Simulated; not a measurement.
The system is GdO.

```
Gd O
1.0
     2.80181    0.00000    0.00000
     0.00000    2.80181    0.00000
     0.00000    0.00000    2.80181
Gd O
1 1
Direct
  0.00000 0.00000 0.00000
  0.50000 0.50000 0.50000
```

The cell comes from a database or a generator and needn't be the stable form of this composition.

Base run:

```yaml
Program: an electronic-structure code
Functional: r2SCAN
Potentials_or_basis: built-in PAW
Cutoff: "500 eV (not typed: the program's choice for these potentials)"
k_mesh: 9 × 9 × 9
Occupations: fermi-dirac, width 0.05 eV
Spin: collinear spin, ferromagnetic start
Starting_moments: "[7.0, 0.0] μB"
Hubbard_terms: Gd f U = 2 eV
```

Its results: band gap on the k mesh none (metal or under the smearing width); pressure 51.6 GPa; net moment 7.58 μB per cell; site moments Gd +7.16; O -0.00 μB.

Task: The run is repeated on the same cell with these changes: hubbard terms from Gd f U = 2 eV to Gd f U = 1 eV. What comes out?

Result: Band gap on the k mesh none (metal or under the smearing width); pressure 50.7 GPa; net moment 7.56 μB per cell; site moments Gd +7.14; O +0.00 μB.

Caveats: the magnetic or orbital state may not be the lowest; the pressure on the cell as given is tens of GPa; spin-orbit coupling is left out, which moves the levels of the heavy elements; a cell with one magnetic atom can't hold antiferromagnetic order, which such compounds often take; the PAW data sets come from PBE, with cores solved anew for the run's functional, which leaves a small shift of forces and pressure.

Of two timed runs behind this (inputs of 2 atoms), the shorter took 7.9 s of wall time and the longer 8.5 s, on 2 threads of Arm Neoverse V2. Launch command: `dft run input.yaml --threads 2 --pin off --max-ram 5632MiB --backend cpu --events-out ev --progress --plain --runs-dir out`. The hosts were shared, so the times are rough. The program was a development build.
